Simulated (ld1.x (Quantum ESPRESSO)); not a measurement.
# Tellurium: generating and testing an RRKJ potential

Do these settings give a usable potential? It is generated, then checked for transferability, scattering, ghosts and hardness.

Program: ld1.x (Quantum ESPRESSO) 7.5. Reference atom: LDA (PW92), scalar-relativistic, spherical and spin-unpolarised. All values are calculated.

## (1) The design

Typed settings, in words:

* element: tellurium (Te, Z = 52)
* type: norm-conserving RRKJ (Kleinman–Bylander form)
* frozen core: [Ar] 3d10
* valence charge: 24
* reference configuration: 4s2 4p6 4d10 5s2 5p4
* partial waves: 4p (bound): rc 0.95 bohr; 4d (bound): rc 1.15 bohr; 4s (bound): rc 0.90 bohr
* occupied shells without a wave: 5p, 5s
* local potential: the s channel
* core correction: Bessel-smoothed model core inside 0.40 bohr

An earlier all-electron run gives the scale for the radii.

All-electron outer shells of the reference configuration (LDA (PW92), scalar-relativistic, ld1.x):

| shell | level (eV) | outermost node (bohr) | outermost maximum (bohr) |
| --- | --- | --- | --- |
| 3p | -803.46 | 0.13 | 0.29 |
| 3d | -560.30 | – | 0.24 |
| 4s | -163.99 | 0.38 | 0.70 |
| 4p | -114.20 | 0.38 | 0.74 |
| 4d | -41.70 | 0.36 | 0.81 |
| 5s | -15.36 | 0.91 | 1.77 |
| 5p | -6.11 | 1.00 | 2.17 |

## (2) Generation

Contents of Te.in:

```
 &input
   title='Te', zed=52., rel=1, dft='PW', iswitch=3,
   config='[Kr] 4d10 5s2 5p4',
   nld=3, rlderiv=1.25, eminld=-14.0, emaxld=5.0, deld=0.04
 /
 &inputp
   pseudotype=2, tm=.false., rho0=0.02, lloc=0,
   nlcc=.true., new_core_ps=.true., rcore=0.40,
   file_pseudopw='Te.UPF', file_wfcaegen='ae.wfc', file_wfcncgen='nc.wfc', file_beta='beta', file_chi='chi'
 /
3
4P  2  1   6.00   0.00  0.95  0.95  0.0
4D  3  2  10.00   0.00  1.15  1.15  0.0
4S  1  0   2.00   0.00  0.90  0.90  0.0
 &test
   configts(1)='4s2 4p6 4d10 5s2 5p4'
 /
```

Command:

```bash
$ ld1.x < Te.in > Te.out
```

Output in Te.out (without the banner and most projector matrices):

```text
     Program LD1 v.7.5
     --------------------------- All-electron run ----------------------------

     Te
     scalar relativistic calculation

     atomic number is 52.00
     dft =PW   lsd =0 sic =0 latt =0  beta=0.20 tr2=1.0E-14
     Exchange-correlation= PW
                           (   1   4   0   0   0   0   0)
     mesh =1245 r(mesh) =  99.36066 a.u. xmin = -7.00 dx = 0.01250
     1 Ry =  13.60569312 eV, c = 137.03599908

     n l     nl                  e(Ry)          e(Ha)          e(eV)
     1 0     1S 1( 2.00)     -2322.0749     -1161.0374    -31593.4379
     2 0     2S 1( 2.00)      -356.1607      -178.0804     -4845.8134
     2 1     2P 1( 6.00)      -319.9065      -159.9533     -4352.5498
     3 0     3S 1( 2.00)       -70.8393       -35.4197      -963.8184
     3 1     3P 1( 6.00)       -59.0535       -29.5268      -803.4642
     4 0     4S 1( 2.00)       -12.0534        -6.0267      -163.9953
     4 1     4P 1( 6.00)        -8.3933        -4.1967      -114.1969
     3 2     3D 1(10.00)       -41.1810       -20.5905      -560.2962
     4 2     4D 1(10.00)        -3.0649        -1.5325       -41.7006
     5 0     5S 1( 2.00)        -1.1288        -0.5644       -15.3576
     5 1     5P 1( 4.00)        -0.4492        -0.2246        -6.1111

     final scf error:  9.6E-15 reached in  36 iterations

     Etot =  -13577.696645 Ry,   -6788.848323 Ha, -184733.973871 eV

     Ekin =   14222.642565 Ry,    7111.321283 Ha,  193508.910144 eV
     Encl =  -32856.295653 Ry,  -16428.147827 Ha, -447032.675818 eV
     Eh   =    5395.634599 Ry,    2697.817299 Ha,   73411.348555 eV
     Exc  =    -339.678156 Ry,    -169.839078 Ha,   -4621.556751 eV

     normalization and overlap integrals

     s(1S/1S) =  1.000000  <r> =   0.0278  <r2> =    0.0010  r(max) =   0.0181
     s(2S/2S) =  1.000000  <r> =   0.1200  <r2> =    0.0170  r(max) =   0.1014
     s(2P/2P) =  1.000000  <r> =   0.1048  <r2> =    0.0134  r(max) =   0.0810
     s(3S/3S) =  1.000000  <r> =   0.3226  <r2> =    0.1190  r(max) =   0.2934
     s(3P/3P) =  1.000000  <r> =   0.3206  <r2> =    0.1192  r(max) =   0.2861
     s(4S/4S) =  1.000000  <r> =   0.7647  <r2> =    0.6613  r(max) =   0.7038
     s(4P/4P) =  1.000000  <r> =   0.8213  <r2> =    0.7700  r(max) =   0.7399
     s(3D/3D) =  1.000000  <r> =   0.2970  <r2> =    0.1045  r(max) =   0.2372
     s(4D/4D) =  1.000000  <r> =   0.9732  <r2> =    1.1146  r(max) =   0.8076
     s(5S/5S) =  1.000000  <r> =   2.0760  <r2> =    4.9007  r(max) =   1.7749
     s(5P/5P) =  1.000000  <r> =   2.6628  <r2> =    8.2316  r(max) =   2.1679

     ------------------------ End of All-electron run ------------------------

     --------------------- Generating NC pseudopotential ---------------------

      Generating local pot.: lloc=0, matching radius rcloc =   0.9000

      Computing core charge for nlcc:

       r > 0.40 : true rho core
      Core charge pseudized with two Bessel functions
      Integrated core pseudo-charge :  28.30

      Wfc   4P  rcut= 0.950  Estimated cut-off energy=      198.29 Ry
      This function has    0 nodes for 0 < r <    0.950

      Wfc   4D  rcut= 1.160  Estimated cut-off energy=      174.51 Ry
      This function has    0 nodes for 0 < r <    1.160

     ------------------- End of pseudopotential generation -------------------

     [... the all-electron block is printed once more ...]


     Computing logarithmic derivative in   1.24300
     Computing logarithmic derivative in   1.24300
     Computing the partial wave expansion
       no projector for channel:   0
     R is outside the sphere for l=    1 j= 0.00
     R is outside the sphere for l=    2 j= 0.00

     ---------------------- Testing the pseudopotential ----------------------

     Te
     scalar relativistic calculation

     atomic number is 52.00   valence charge is 24.00
     dft =PW   lsd =0 sic =0 latt =0  beta=0.20 tr2=1.0E-14
     mesh =1245 r(mesh) =  99.36066 xmin = -7.00 dx = 0.01250

     n l     nl             e AE (Ry)        e PS (Ry)    De AE-PS (Ry)
     1 0     4S   1( 2.00)      -12.05343      -12.05363        0.00020
     2 1     4P   1( 6.00)       -8.39332       -8.39339        0.00007
     3 2     4D   1(10.00)       -3.06494       -3.06496        0.00002
     2 0     5S   1( 2.00)       -1.12876       -1.16878        0.04002  !
     3 1     5P   1( 4.00)       -0.44916       -0.45838        0.00923  !

     eps = 1.0E-14  iter = 22

     Etot =  -13577.696645 Ry,   -6788.848323 Ha, -184733.973871 eV
     Etotps =  -682.800307 Ry,    -341.400153 Ha,   -9289.971436 eV

     Ekin =     195.935314 Ry,      97.967657 Ha,    2665.835749 eV
     Encl =   -1099.985875 Ry,    -549.992937 Ha,  -14966.070254 eV
     Ehrt =     438.061225 Ry,     219.030612 Ha,    5960.126596 eV
     Ecxc =    -194.384514 Ry,     -97.192257 Ha,   -2644.736040 eV
     (Ecc =    -145.582152 Ry,     -72.791076 Ha,   -1980.746080 eV)
     Epseu=     -22.426457 Ry,     -11.213228 Ha,    -305.127486 eV

     ---------------------- End of pseudopotential test ----------------------
```

Wall time 2.7 s (1 thread, shared host). This counts the later configuration tests of the new file too.

All-electron and pseudo partial waves u(r) = r·R(r), from the program's wave files:

```
r (bohr)    4s AE   4s PS
   0.057   0.3762  0.0614
   0.115   0.2836  0.1283
   0.172  -0.3951  0.2030
   0.230  -0.7551  0.2933
   0.288  -0.6596  0.4027
   0.345  -0.2928  0.5324
   0.402   0.1638  0.6841
   0.460   0.5981  0.8548
   0.518   0.9401  1.0271
   0.575   1.1695  1.1766
   0.632   1.2990  1.2839
   0.690   1.3461  1.3345
   0.747   1.3296  1.3254
   0.805   1.2683  1.2677
   0.862   1.1804  1.1803
   0.920   1.0755  1.0755
   0.977   0.9666  0.9666
   1.035   0.8562  0.8562
   1.092   0.7524  0.7524
   1.150   0.6541  0.6541
   1.208   0.5647  0.5647
   1.265   0.4858  0.4858
   1.322   0.4160  0.4160
   1.380   0.3536  0.3536
   1.438   0.2995  0.2995
   1.495   0.2536  0.2536
```

[end of part 1 of 2]
